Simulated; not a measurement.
**Nb3Sn (Pm-3n): equation of state with a fit**

Program: an electronic-structure code, driven from Python. Level of theory: DFT LDA, plane waves, PAW. These are calculated values, not measurements.

## (1) The structure

The structure is cubic, space group Pm-3n (No. 223). The conventional cell has a = 5.282 Å, b = 5.282 Å, c = 5.282 Å, α = 90.00°, β = 90.00°, γ = 90.00°. Around Nb (site symmetry -4m2) lie 2 Nb at 2.64 Å and 4 Sn at 2.95 Å. Sn (site symmetry m-3) has 12 Nb at 2.95 Å as nearest neighbours.

No structure file is read: the coordinates are typed or built in the script.

## (2) The code

nb3sn_eos.py reads:

```python
import dft as az
from ase.eos import EquationOfState
from ase.units import GPa
import numpy as np

VECTORS = np.array([
    [5.2821, 0.0, 0.0],
    [0.0, 5.2821, 0.0],
    [0.0, 0.0, 5.2821],
])
SITES = [
    ('Nb', (0.25, 0.0, 0.5)),
    ('Nb', (0.5, 0.75, 0.0)),
    ('Nb', (0.75, 0.0, 0.5)),
    ('Nb', (0.5, 0.25, 0.0)),
    ('Nb', (0.0, 0.5, 0.75)),
    ('Nb', (0.0, 0.5, 0.25)),
    ('Sn', (0.0, 0.0, 0.0)),
    ('Sn', (0.5, 0.5, 0.5)),
]


def on_lattice(cell):
    crystal = az.Crystal(lattice=az.Lattice.of(cell))
    for symbol, position in SITES:
        crystal = crystal.atom(symbol, position)
    return crystal


def main() -> None:
    volumes, energies = [], []
    for scale in np.linspace(0.95, 1.07, 5):
        cell = VECTORS * scale ** (1 / 3)
        model = (
            on_lattice(cell).calculation()
            .functional(az.Functional.LDA)
            .basis(28 * az.Ry)
            .occupations('Fermi-Dirac', width=0.05)
            .scf(max_iterations=100)
            .kpoints(5, 5, 5)
        )
        report = model.run(threads=1).report
        volumes.append(abs(np.linalg.det(cell)) / len(SITES))
        energies.append(report['free_energy_ev'] / len(SITES))
        print(f'V = {volumes[-1]:8.4f} A^3/atom  F = {energies[-1]:.5f} eV/atom')

    eos = EquationOfState(volumes, energies, eos='sj')
    v0, e0, bulk = eos.fit()
    print(f'V0 = {v0:.4f} A^3/atom, E0 = {e0:.5f} eV/atom, B = {bulk / GPa:.1f} GPa')


if __name__ == '__main__':
    main()
```

## (3) The input behind the calls

The engine receives this input (first run):

```yaml
crystal:
  lattice:
    - [5.192555582657661, 0.0, 0.0]
    - [0.0, 5.192555582657661, 0.0]
    - [0.0, 0.0, 5.192555582657661]
  atoms:
    - { symbol: Nb, position: [0.25, 0.0, 0.5] }
    - { symbol: Nb, position: [0.5, 0.75, 0.0] }
    - { symbol: Nb, position: [0.75, 0.0, 0.5] }
    - { symbol: Nb, position: [0.5, 0.25, 0.0] }
    - { symbol: Nb, position: [0.0, 0.5, 0.75] }
    - { symbol: Nb, position: [0.0, 0.5, 0.25] }
    - { symbol: Sn, position: [0.0, 0.0, 0.0] }
    - { symbol: Sn, position: [0.5, 0.5, 0.5] }
basis:
  ecutwfc: 380.959407443832
kpoints:
  mp_grid:
    grid: [5, 5, 5]
hamiltonian:
  xc: lda
scf:
  max_iter: 100
  occupations:
    method: fermi_dirac
    width: 0.05
```

## (4) Launch

Launch:

```sh
$ python nb3sn_eos.py
```

What time and memory should one allow on 1 thread of Arm Neoverse V1, shared host?

About 19 s, with a peak of 0.45 GiB.
